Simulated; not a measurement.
# Mg11Ti5: levels at named points, part 2 of 4

Aim: the gap, band edges and levels at named points of Mg11Ti5.

DFT PBEsol, scalar-relativistic, plane waves, PAW. Earlier steps stand in the parts before.

## Step 3: Rough relaxation on the coarse mesh

Input file input.yaml:

```yaml
crystal:
  lattice:
    - [3.12120012, -5.40607718, 0.0]
    - [-6.24240023, 0.0, 0.0]
    - [0.0, 0.0, -10.1345396]
  atoms:
    - { symbol: Ti, position: [0.16666667, 0.33333333, 0.375] }
    - { symbol: Ti, position: [0.16666667, 0.33333333, 0.875] }
    - { symbol: Mg, position: [0.66666667, 0.33333333, 0.375] }
    - { symbol: Mg, position: [0.66666667, 0.33333333, 0.875] }
    - { symbol: Ti, position: [0.16666667, 0.83333333, 0.375] }
    - { symbol: Mg, position: [0.16666667, 0.83333333, 0.875] }
    - { symbol: Mg, position: [0.66666667, 0.83333333, 0.375] }
    - { symbol: Mg, position: [0.66666667, 0.83333333, 0.875] }
    - { symbol: Mg, position: [0.33333333, 0.16666667, 0.125] }
    - { symbol: Mg, position: [0.33333333, 0.16666667, 0.625] }
    - { symbol: Ti, position: [0.83333333, 0.16666667, 0.125] }
    - { symbol: Mg, position: [0.83333333, 0.16666667, 0.625] }
    - { symbol: Ti, position: [0.33333333, 0.66666667, 0.125] }
    - { symbol: Mg, position: [0.33333333, 0.66666667, 0.625] }
    - { symbol: Mg, position: [0.83333333, 0.66666667, 0.125] }
    - { symbol: Mg, position: [0.83333333, 0.66666667, 0.625] }
basis:
  ecutwfc: 420
kpoints:
  mp_grid: { grid: [6, 6, 2] }
hamiltonian:
  xc: pbesol
scf:
  occupations: { method: gaussian, width: 0.1 }
output:
  forces: true
  stress: true
  eigenvalues: true
relax:
  adjacent_minimum: "off"
  f_tol: 0.05
  max_steps: 80
  cell: { stress_tol: 0.5 }
```

Command:

```
dft run input.yaml --threads 4 --pin off --max-ram 10240MiB --backend cpu --events-out ev --progress --plain --runs-dir out
```

Standard output:

```text
Warning: RAYON_NUM_THREADS=4 ignored (pool sized by the plan → 4); use --threads N
Engine: dft, x86_64-unknown-linux-gnu
Pseudopotentials: kind: paw
Pseudopotential: Ti, paw, valence charge 12, recommended cutoff 420 eV (normal), Ti.paw
Pseudopotential: Mg, paw, valence charge 10, recommended cutoff 420 eV (normal), Mg.paw
Functional definition: PBEsol
  exchange = pbesol_x
  correlation = pbesol_c
Crystal: 16 atoms, lattice volume = 342.009 Å³
Basis set: ecut = 420 eV, 6717 PW (Γ), exchange–correlation on 90×90×144 points (8 copies of the dense FFT grid, shifted against one another)
Bands: 102, of which v1, the nominal top of the filled ones, is band 85 counted from 1 (84 counted from 0)
Symmetry: 1 space group operations
Space group: P1 (ITA 1), of the structure as read, at distance tolerance 7.0e-5 Å
k-points: 40 of 72 (time reversal used)
Non-local potential: Ti, projectors of the file, l = 0: 3, l = 1: 2, l = 2: 3, l = 3: 1
Non-local potential: Mg, projectors of the file, l = 0: 3, l = 1: 2, l = 2: 1
PAW form: soft (Blöchl's): semilocal exchange-correlation on the pseudo side does not see the compensation charge
PAW frozen core: Ti, regenerated for the run's functional, and the local potential with it (the file was generated under x = pbe(κ = 0.804, μ = 0.2195149727645171), c = pbe(β = 0.06672455060314922))
PAW frozen core: Mg, regenerated for the run's functional, and the local potential with it (the file was generated under x = pbe(κ = 0.804, μ = 0.2195149727645171), c = pbe(β = 0.06672455060314922))
PAW one-centre angular grid: Ti, 590 points (default); XC on 64 Gauss nodes
PAW one-centre angular grid: Mg, 110 points (default); XC on 64 Gauss nodes
Initial density: superposition of atomic densities (neutral atoms: chi_scale 0, normalization atom), corrected by the library's trained network
Initial wavefunctions: pseudopotential atomic-orbital guess
Functional: x = pbesol(κ = 0.804, μ = 0.12345679012345678), c = pbesol(β = 0.046)
SCF iter   1: F=—  HF=-33398.530579 eV  |F-HF|=—  |Δ(HF+E_count)|=         —  Δρ=8.11e-3  dr2=4.37e-1  ethr=1.77e-3  ⟨swp⟩=6.0  Hψ=13447  notcnv=0
preconditioner: auto → Kerker (q_TF=auto, 2.428 Å⁻¹)  [metal: Δε(μ)=0.002 eV  Ē_g=2.976 eV  σ=0.100 eV  W_gap=0.01  n_scr=96 (ndim 8)  ℏωp=13.0 eV  f_vac=0.000  D(μ)=20.18/eV (n_scr^D=196)]
SCF iter   2: F=—  HF=-33398.486280 eV  |F-HF|=—  |Δ(HF+E_count)|=   4.43e-2  Δρ=3.35e-3  dr2=7.90e-2  ethr=2.57e-4  ⟨swp⟩=2.0  Hψ=6533  notcnv=0  defer=269
SCF iter   3: F=—  HF=-33398.478640 eV  |F-HF|=—  |Δ(HF+E_count)|=   7.64e-3  Δρ=7.01e-4  dr2=4.43e-3  ethr=4.65e-5  ⟨swp⟩=2.0  Hψ=4232  notcnv=0  defer=269
SCF iter   4: F=—  HF=-33398.477883 eV  |F-HF|=—  |Δ(HF+E_count)|=   7.57e-4  Δρ=1.93e-4  dr2=2.01e-4  ethr=2.61e-6  ⟨swp⟩=2.0  Hψ=4669  notcnv=0  defer=269
SCF iter   5: F=—  HF=-33398.477821 eV  |F-HF|=—  |Δ(HF+E_count)|=   6.20e-5  Δρ=6.60e-5  dr2=2.39e-5  ethr=1.18e-7  ⟨swp⟩=2.0  Hψ=6887  notcnv=0  defer=269
SCF iter   6: F=—  HF=-33398.477632 eV  |F-HF|=—  |Δ(HF+E_count)|=   1.89e-4  Δρ=2.23e-5  dr2=3.75e-6  ethr=1.41e-8  ⟨swp⟩=2.0  Hψ=5641  notcnv=0  defer=269
SCF iter   7: F=—  HF=-33398.477631 eV  |F-HF|=—  |Δ(HF+E_count)|=   6.11e-7  Δρ=6.65e-6  dr2=2.05e-7  ethr=2.20e-9  ⟨swp⟩=2.0  Hψ=4711  notcnv=0  defer=269
SCF iter   8: F=-33398.477631 eV  HF=-33398.477631 eV  |F-HF|=2.21e-8  |Δ(HF+E_count)|=   4.31e-8  Δρ=2.47e-6  dr2=2.97e-8  ethr=5.88e-11  ⟨swp⟩=9.7  Hψ=15328  notcnv=0
SCF 1 converged in 8 iterations: F = -33398.477631 eV  dr2 = 2.97e-8
relax step   1: F+E_penalty+E_count = -33398.47763125 eV  Δ(F+E_penalty+E_count) = +0.000e0 eV  max|allowed force component| = 1.012e0 eV/Å  Δτ_max = 0.0000 Å  P = -3.808 GPa  Ω = 342.009 Å³  (8 SCF iters, dr2 threshold 1.00e-7 eV, accepted)
[... from here on, the SCF cycles and remarks between the steps are left out ...]
relax step   2: F+E_penalty+E_count = -33399.38089511 eV  Δ(F+E_penalty+E_count) = -9.033e-1 eV  max|allowed force component| = 2.821e-1 eV/Å  Δτ_max = 0.1962 Å  P = +1.212 GPa  Ω = 314.677 Å³  energy of the carried Pulay correction = +5.748e-4 eV  (8 SCF iters, dr2 threshold 1.60e-6 eV, accepted)
relax step   3: F+E_penalty+E_count = -33399.46989296 eV  Δ(F+E_penalty+E_count) = -8.900e-2 eV  max|allowed force component| = 2.258e-1 eV/Å  Δτ_max = 0.0980 Å  P = +0.224 GPa  Ω = 320.910 Å³  energy of the carried Pulay correction = +4.396e-4 eV  (6 SCF iters, dr2 threshold 1.60e-6 eV, accepted)
relax step   4: F+E_penalty+E_count = -33399.48922495 eV  Δ(F+E_penalty+E_count) = -1.933e-2 eV  max|allowed force component| = 9.385e-2 eV/Å  Δτ_max = 0.0414 Å  P = -0.258 GPa  Ω = 323.044 Å³  energy of the carried Pulay correction = +3.938e-4 eV  (6 SCF iters, dr2 threshold 1.60e-6 eV, accepted)
relax step   5: F+E_penalty+E_count = -33399.52100362 eV  Δ(F+E_penalty+E_count) = -3.178e-2 eV  max|allowed force component| = 1.423e-1 eV/Å  Δτ_max = 0.1263 Å  P = +0.032 GPa  Ω = 321.210 Å³  energy of the carried Pulay correction = +4.331e-4 eV  (6 SCF iters, dr2 threshold 5.51e-7 eV, accepted)
relax step   6: F+E_penalty+E_count = -33399.55695373 eV  Δ(F+E_penalty+E_count) = -3.595e-2 eV  max|allowed force component| = 9.605e-2 eV/Å  Δτ_max = 0.1778 Å  P = +0.337 GPa  Ω = 319.315 Å³  energy of the carried Pulay correction = +4.739e-4 eV  (7 SCF iters, dr2 threshold 1.27e-6 eV, accepted)
relax step   7: F+E_penalty+E_count = -33399.57890007 eV  Δ(F+E_penalty+E_count) = -2.195e-2 eV  max|allowed force component| = 5.496e-2 eV/Å  Δτ_max = 0.0741 Å  P = +0.158 GPa  Ω = 320.008 Å³  energy of the carried Pulay correction = +4.590e-4 eV  (6 SCF iters, dr2 threshold 1.29e-6 eV, accepted)
relax step   8: F+E_penalty+E_count = -33399.60408723 eV  Δ(F+E_penalty+E_count) = -2.519e-2 eV  max|allowed force component| = 8.827e-2 eV/Å  Δτ_max = 0.1914 Å  P = -0.054 GPa  Ω = 320.800 Å³  energy of the carried Pulay correction = +4.419e-4 eV  (7 SCF iters, dr2 threshold 1.89e-7 eV, accepted)
relax step   9: F+E_penalty+E_count = -33399.61865907 eV  Δ(F+E_penalty+E_count) = -1.457e-2 eV  max|allowed force component| = 1.160e-1 eV/Å  Δτ_max = 0.1934 Å  P = -0.274 GPa  Ω = 321.722 Å³  energy of the carried Pulay correction = +4.221e-4 eV  (6 SCF iters, dr2 threshold 4.87e-7 eV, accepted)
relax step  10: F+E_penalty+E_count = -33399.54861701 eV  Δ(F+E_penalty+E_count) = +7.004e-2 eV  max|allowed force component| = 4.519e-1 eV/Å  Δτ_max = 0.1932 Å  P = +0.162 GPa  Ω = 320.072 Å³  energy of the carried Pulay correction = +4.576e-4 eV  (6 SCF iters, dr2 threshold 1.60e-6 eV, rejected (line search))
relax step  11: F+E_penalty+E_count = -33399.63655861 eV  Δ(F+E_penalty+E_count) = -1.790e-2 eV  max|allowed force component| = 7.693e-2 eV/Å  Δτ_max = 0.0966 Å  P = -0.016 GPa  Ω = 320.165 Å³  energy of the carried Pulay correction = +4.556e-4 eV  (8 SCF iters, accepted)
relax step  12: F+E_penalty+E_count = -33399.65185331 eV  Δ(F+E_penalty+E_count) = -1.529e-2 eV  max|allowed force component| = 9.453e-2 eV/Å  Δτ_max = 0.1000 Å  P = +0.165 GPa  Ω = 318.980 Å³  energy of the carried Pulay correction = +4.812e-4 eV  (6 SCF iters, dr2 threshold 3.70e-7 eV, accepted)
relax step  13: F+E_penalty+E_count = -33399.67602029 eV  Δ(F+E_penalty+E_count) = -2.417e-2 eV  max|allowed force component| = 7.532e-2 eV/Å  Δτ_max = 0.1489 Å  P = +0.241 GPa  Ω = 318.392 Å³  energy of the carried Pulay correction = +4.939e-4 eV  (6 SCF iters, dr2 threshold 5.58e-7 eV, accepted)
relax step  14: F+E_penalty+E_count = -33399.64604291 eV  Δ(F+E_penalty+E_count) = +2.998e-2 eV  max|allowed force component| = 3.600e-1 eV/Å  Δτ_max = 0.1934 Å  P = -0.186 GPa  Ω = 320.647 Å³  energy of the carried Pulay correction = +4.452e-4 eV  (7 SCF iters, dr2 threshold 3.55e-7 eV, rejected (line search))
relax step  15: F+E_penalty+E_count = -33399.68570139 eV  Δ(F+E_penalty+E_count) = -9.681e-3 eV  max|allowed force component| = 9.192e-2 eV/Å  Δτ_max = 0.0710 Å  P = +0.077 GPa  Ω = 319.134 Å³  energy of the carried Pulay correction = +4.778e-4 eV  (8 SCF iters, accepted)
relax step  16: F+E_penalty+E_count = -33399.69166761 eV  Δ(F+E_penalty+E_count) = -5.966e-3 eV  max|allowed force component| = 9.298e-2 eV/Å  Δτ_max = 0.1000 Å  P = -0.095 GPa  Ω = 320.166 Å³  energy of the carried Pulay correction = +4.556e-4 eV  (6 SCF iters, dr2 threshold 5.28e-7 eV, accepted)
relax step  17: F+E_penalty+E_count = -33399.69140401 eV  Δ(F+E_penalty+E_count) = +2.636e-4 eV  max|allowed force component| = 8.597e-2 eV/Å  Δτ_max = 0.1500 Å  P = +0.025 GPa  Ω = 319.423 Å³  energy of the carried Pulay correction = +4.716e-4 eV  (6 SCF iters, dr2 threshold 5.40e-7 eV, rejected (line search))
relax step  18: F+E_penalty+E_count = -33399.69872248 eV  Δ(F+E_penalty+E_count) = -7.055e-3 eV  max|allowed force component| = 3.047e-2 eV/Å  Δτ_max = 0.0750 Å  P = +0.007 GPa  Ω = 319.516 Å³  energy of the carried Pulay correction = +4.696e-4 eV  (7 SCF iters, accepted)
relax step  19: F+E_penalty+E_count = -33399.70128365 eV  Δ(F+E_penalty+E_count) = -2.561e-3 eV  max|allowed force component| = 6.207e-2 eV/Å  Δτ_max = 0.0731 Å  P = +0.082 GPa  Ω = 319.132 Å³  energy of the carried Pulay correction = +4.779e-4 eV  (7 SCF iters, accepted)
relax step  20: F+E_penalty+E_count = -33399.70420372 eV  Δ(F+E_penalty+E_count) = -2.920e-3 eV  max|allowed force component| = 9.099e-2 eV/Å  Δτ_max = 0.0585 Å  P = +0.113 GPa  Ω = 319.062 Å³  energy of the carried Pulay correction = +4.794e-4 eV  (6 SCF iters, dr2 threshold 2.41e-7 eV, accepted)
relax step  21: F+E_penalty+E_count = -33399.70784924 eV  Δ(F+E_penalty+E_count) = -3.646e-3 eV  max|allowed force component| = 2.228e-1 eV/Å  Δτ_max = 0.1159 Å  P = +0.189 GPa  Ω = 318.981 Å³  energy of the carried Pulay correction = +4.811e-4 eV  (6 SCF iters, dr2 threshold 5.17e-7 eV, accepted)
relax step  22: F+E_penalty+E_count = -33399.72519397 eV  Δ(F+E_penalty+E_count) = -1.734e-2 eV  max|allowed force component| = 1.325e-1 eV/Å  Δτ_max = 0.0392 Å  P = +0.099 GPa  Ω = 319.422 Å³  energy of the carried Pulay correction = +4.716e-4 eV  (6 SCF iters, dr2 threshold 1.60e-6 eV, accepted)
relax step  23: F+E_penalty+E_count = -33399.79946923 eV  Δ(F+E_penalty+E_count) = -7.428e-2 eV  max|allowed force component| = 7.906e-2 eV/Å  Δτ_max = 0.1405 Å  P = -0.025 GPa  Ω = 320.284 Å³  energy of the carried Pulay correction = +4.530e-4 eV  (6 SCF iters, dr2 threshold 1.10e-6 eV, accepted)
relax step  24: F+E_penalty+E_count = -33399.80220731 eV  Δ(F+E_penalty+E_count) = -2.738e-3 eV  max|allowed force component| = 1.705e-1 eV/Å  Δτ_max = 0.0749 Å  P = -0.072 GPa  Ω = 320.524 Å³  energy of the carried Pulay correction = +4.479e-4 eV  (6 SCF iters, dr2 threshold 3.91e-7 eV, accepted)
relax step  25: F+E_penalty+E_count = -33399.80990576 eV  Δ(F+E_penalty+E_count) = -7.698e-3 eV  max|allowed force component| = 2.213e-2 eV/Å  Δτ_max = 0.0425 Å  P = +0.028 GPa  Ω = 320.069 Å³  energy of the carried Pulay correction = +4.577e-4 eV  (6 SCF iters, dr2 threshold 1.60e-6 eV, accepted)
relax step  26: F+E_penalty+E_count = -33399.84448726 eV  Δ(F+E_penalty+E_count) = -3.458e-2 eV  max|allowed force component| = 2.123e-2 eV/Å  Δτ_max = 0.0000 Å  P = +0.241 GPa  Ω = 320.069 Å³  stress off target by 6.66e-1 GPa  SCF on the basis re-selected at this cell (its energy is not comparable with the rows above)  (6 SCF iters)
relax step  27: F+E_penalty+E_count = -33399.85191351 eV  Δ(F+E_penalty+E_count) = -7.426e-3 eV  max|allowed force component| = 2.086e-2 eV/Å  Δτ_max = 0.0171 Å  P = +0.006 GPa  Ω = 321.424 Å³  energy of the carried Pulay correction = -3.404e-5 eV  (6 SCF iters, dr2 threshold 1.11e-6 eV, accepted)
relax step  28: F+E_penalty+E_count = -33399.85194997 eV  Δ(F+E_penalty+E_count) = -3.646e-5 eV  max|allowed force component| = 2.086e-2 eV/Å  Δτ_max = 0.0000 Å  P = +0.007 GPa  Ω = 321.424 Å³  stress off target by 9.96e-2 GPa  SCF on the basis re-selected at this cell (its energy is not comparable with the rows above)  (6 SCF iters)
basis re-selected at this cell: Δ(F+E_penalty+E_count) = -3.646e-5 eV, ΔP = +0.000 GPa vs the last step (what re-selecting the basis moved, of the pressure what is left beyond the Pulay correction that the steps carried, after the strain that the cell walked since its last selection, with what the two solves' SCF thresholds leave and, on support functions, any second-order correction that the steps lacked; it is no measure of the basis error at this ecutwfc). This SCF's stress stands 9.96e-2 GPa from its target on what of the cell is left free (relax.cell.stress_tol is 5.00e-1 GPa) and its largest allowed force component is 2.09e-2 eV/Å (relax.f_tol is 5.00e-2 eV/Å): within both
SCF converged after 6 iterations
Free energy (F): -33399.851950 eV
Harris-Foulkes:  -33399.851950 eV  (|F-HF|=7.28e-12)
Internal energy: -33399.773916 eV  (E = F + TS)
E sigma→0 (E₀):  -33399.812933 eV
Entropy (-TS):   -0.078034 eV (-4.877 meV/atom)
Fermi energy:    7.862076 eV
--- Per-component energies (eV) ---
  E_band       = -4720.052634
  E_kinetic    = 2185.593787
  E_local      = -22196.823557  (includes V_loc(G=0)·N_el)
  E_nonlocal   = 1111.444744
  E_hartree    = 8164.887191
  E_xc         = -793.352029
  E_vxc        = -1009.222583  (∫ρ·V_xc dr)
  E_paw        = -8203.385279  (= ΣΔE_a)
  E_vpaw       = -1140.819979  (= ΣTr[D̂ρ^β])
  E_aug_tail   = 0.000557  (compensation charges beyond the density's cutoff)
  E_ewald      = -13669.483737
  E_core_change = 1.344407  (= ΣΔE_core)
  E_smearing   = -0.078034  (= −TS)
  E_closure    = 0.000000  (closes the sum)
  Σ components = -33399.851950   (vs F -33399.851950, Δ=0.00e0)
--- Forces (eV/Å), atoms counted from 1 ---
  atom   1  Ti    -0.00691001     0.00393961     0.00783751
  atom   2  Ti    -0.01574455    -0.00053912     0.00879653
  atom   3  Mg    -0.00144292    -0.00175053     0.00166309
  atom   4  Mg     0.00441696    -0.00128694    -0.00096659
  atom   5  Ti     0.00941117     0.00039146     0.00886432
  atom   6  Mg    -0.00260515     0.00719249    -0.00506581
  atom   7  Mg     0.00529804    -0.00135526     0.00482764
  atom   8  Mg    -0.00225688    -0.00051267     0.00118545
  atom   9  Mg    -0.01493335     0.00505924    -0.00402667
  atom  10  Mg    -0.00390030     0.00507463    -0.00196080
  atom  11  Ti     0.01009117    -0.02086365    -0.00635029
  atom  12  Mg     0.00340327    -0.00482358    -0.00283740
  atom  13  Ti     0.00797318     0.01459407    -0.00980795
  atom  14  Mg    -0.00101299     0.00937883     0.00060250
  atom  15  Mg     0.00759145    -0.00732274    -0.00548369
  atom  16  Mg     0.00061922    -0.00717660     0.00272363
  max |Σ_I F_I| component: 1.69e-6 eV/Å
--- Stress (GPa, compression-positive) ---
        0.099136       0.001675      -0.009375
        0.001675      -0.003399       0.033624
       -0.009375       0.033624      -0.075737
  P = ⅓ Tr σ = 0.0067 GPa (0.067 kbar)
--- Band table (eV; the first three rows and the last of 40) ---
  k-point 0: bands = ["-67.4287", "-67.2802", "-67.2667", "-67.2406", "-67.2314", "-67.2286", "-67.1973", "-67.0883", "-66.9817", "-66.9082", "-66.8896", "-48.8230", "-48.7337", "-48.6072", "-48.4736", "-48.4402", "-34.3850", "-34.3705", "-34.3616", "-34.2419", "-34.2335", "-34.2293", "-34.2131", "-34.2081", "-34.2041", "-34.1988", "-34.1952", "-34.1879", "-34.1856", "-34.1762", "-34.1734", "-34.1581", "-34.1489", "-34.1470", "-34.1466", "-34.1410", "-34.1196", "-34.0485", "-34.0452", "-33.9995", "-33.9480", "-33.9355", "-33.8960", "-33.8785", "-33.8579", "-33.8467", "-33.8322", "-33.8262", "-33.8122", "-25.2584", "-25.2212", "-25.2110", "-25.1742", "-25.1400", "-25.1253", "-25.1174", "-25.0369", "-24.9083", "-24.8758", "-24.8562", "-24.8356", "-24.7211", "-24.6750", "-24.6511", "1.0771", "2.8486", "2.9122", "4.9498", "5.0280", "5.5227", "5.6307", "6.0139", "6.0899", "6.2021", "6.4351", "6.4564", "6.6784", "6.7389", "6.8469", "7.0874", "7.1551", "7.2592", "7.3831", "7.5469", "7.6432", "7.8083", "7.8606", "8.1371", "8.1848", "8.3355", "8.4955", "8.7517", "8.9440", "9.0439", "9.1615", "9.2366", "9.4328", "9.5800", "9.6264", "9.7437", "9.9102", "10.0671"]
[... 3 lines left out ...]
--- Relaxed structure (26 steps of the walk, 23 accepted, 2 SCFs on fresh bases) ---
  F+E_penalty+E_count = -33399.85194997 eV   max|allowed force component| = 2.086e-2 eV/Å   (the final SCF, on the basis selected at the relaxed cell)
  cell:  # Å, volume = 321.4243 Å³
    - [2.312608094105342, -5.794504353508153, -0.42247556019066357]
    - [-5.740008457871305, -0.6436256222605173, 0.3240300619367862]
    - [0.5260629522770622, -0.48827411394998677, -9.305984452944541]
  atoms:
    - { symbol: Ti, position: [0.17060916051790737, 0.3997094483673111, 0.37755198374564464] }
    - { symbol: Ti, position: [0.07333513858808706, 0.3448243733498075, 0.8766300070714207] }
    - { symbol: Mg, position: [0.686296698015533, 0.40269226229827565, 0.39507860986801907] }
    - { symbol: Mg, position: [0.564378657738044, 0.35142195889915867, 0.8534738442960353] }
    - { symbol: Ti, position: [0.07677372166962995, 0.8579734010479192, 0.34194213349217] }
    - { symbol: Mg, position: [0.178053563199977, 0.888858401261978, 0.903275590547117] }
    - { symbol: Mg, position: [0.5638797512798643, 0.8525776556643757, 0.34256210493552863] }
    - { symbol: Mg, position: [0.6891106006040435, 0.8970270235641528, 0.9068714564342619] }
    - { symbol: Mg, position: [0.43076595897228115, 0.15287691228662398, 0.14894303180796678] }
    - { symbol: Mg, position: [0.3049312742011498, 0.11332471993820914, 0.5980068231269416] }
    - { symbol: Ti, position: [0.9703514213488745, 0.16387947763915903, 0.14740288324938763] }
    - { symbol: Mg, position: [0.8272024592314966, 0.10105477722061648, 0.6017924563453764] }
    - { symbol: Ti, position: [0.2801686091886957, 0.5906709362558388, 0.11108306557537233] }
    - { symbol: Mg, position: [0.4233928876856351, 0.6454990530999061, 0.6468579860506355] }
    - { symbol: Mg, position: [0.8167729269974352, 0.5989937386479603, 0.10470564410602085] }
    - { symbol: Mg, position: [0.9439771707613458, 0.6386158604587073, 0.6438223793481059] }
```

Run time: 13 min. Hardware: 4 threads of Intel Xeon Platinum 8375C at 2.90GHz (Ice Lake), shared host; peak memory 1.7 GiB.

Step by step:

| step | energy from step 1 (eV/cell) | largest force component (eV/Å) | pressure (GPa) | volume (Å³) |
| --- | --- | --- | --- | --- |
| 1 | 0.0000 | 1.0116 | -3.81 | 342.01 |
| 2 | -0.9033 | 0.2821 | 1.21 | 314.68 |
| 3 | -0.9923 | 0.2258 | 0.22 | 320.91 |
| 4 | -1.0116 | 0.0939 | -0.26 | 323.04 |
| 5 | -1.0434 | 0.1423 | 0.03 | 321.21 |
| 6 | -1.0793 | 0.0960 | 0.34 | 319.31 |
| 7 | -1.1013 | 0.0550 | 0.16 | 320.01 |
| 8 | -1.1265 | 0.0883 | -0.05 | 320.80 |
| 9 | -1.1410 | 0.1160 | -0.27 | 321.72 |
| 10 | -1.0710 | 0.4519 | 0.16 | 320.07 |
| 11 | -1.1589 | 0.0769 | -0.02 | 320.17 |
| 12 | -1.1742 | 0.0945 | 0.16 | 318.98 |
| 13 | -1.1984 | 0.0753 | 0.24 | 318.39 |
| 14 | -1.1684 | 0.3600 | -0.19 | 320.65 |
| 15 | -1.2081 | 0.0919 | 0.08 | 319.13 |
| 16 | -1.2140 | 0.0930 | -0.10 | 320.17 |
| 17 | -1.2138 | 0.0860 | 0.03 | 319.42 |
| 18 | -1.2211 | 0.0305 | 0.01 | 319.52 |
| 19 | -1.2237 | 0.0621 | 0.08 | 319.13 |
| 20 | -1.2266 | 0.0910 | 0.11 | 319.06 |
| 21 | -1.2302 | 0.2228 | 0.19 | 318.98 |
| 22 | -1.2476 | 0.1325 | 0.10 | 319.42 |
| 23 | -1.3218 | 0.0791 | -0.02 | 320.28 |
| 24 | -1.3246 | 0.1705 | -0.07 | 320.52 |
| 25 | -1.3323 | 0.0221 | 0.03 | 320.07 |
| 26 | -1.3669 | 0.0212 | 0.24 | 320.07 |
| 27 | -1.3743 | 0.0209 | 0.01 | 321.42 |
| 28 | -1.3743 | 0.0209 | 0.01 | 321.42 |

Step 1 is the start. Steps 26, 28 each repeat the geometry before them on a plane-wave basis chosen anew, so the energy can jump there without any move. Steps 10, 14, 17 were tried and not accepted.

|  | before | after | change |
| --- | --- | --- | --- |
| a (Å) | 6.242 | 6.253 | +0.2 % |
| b (Å) | 6.242 | 5.785 | -7.3 % |
| c (Å) | 10.135 | 9.334 | -7.9 % |
| α (°) | 90.00 | 96.08 | +6.8 % |
| β (°) | 90.00 | 82.14 | -8.7 % |
| γ (°) | 120.00 | 105.52 | -12.1 % |
| volume (Å³/atom) | 21.38 | 20.09 | -6.0 % |
| shortest distance (Å) | 3.109 | 2.691 | -13.4 % |
| space group (0.01 Å) | P1 | P1 | same |

(Continued in part 3 of 4.)
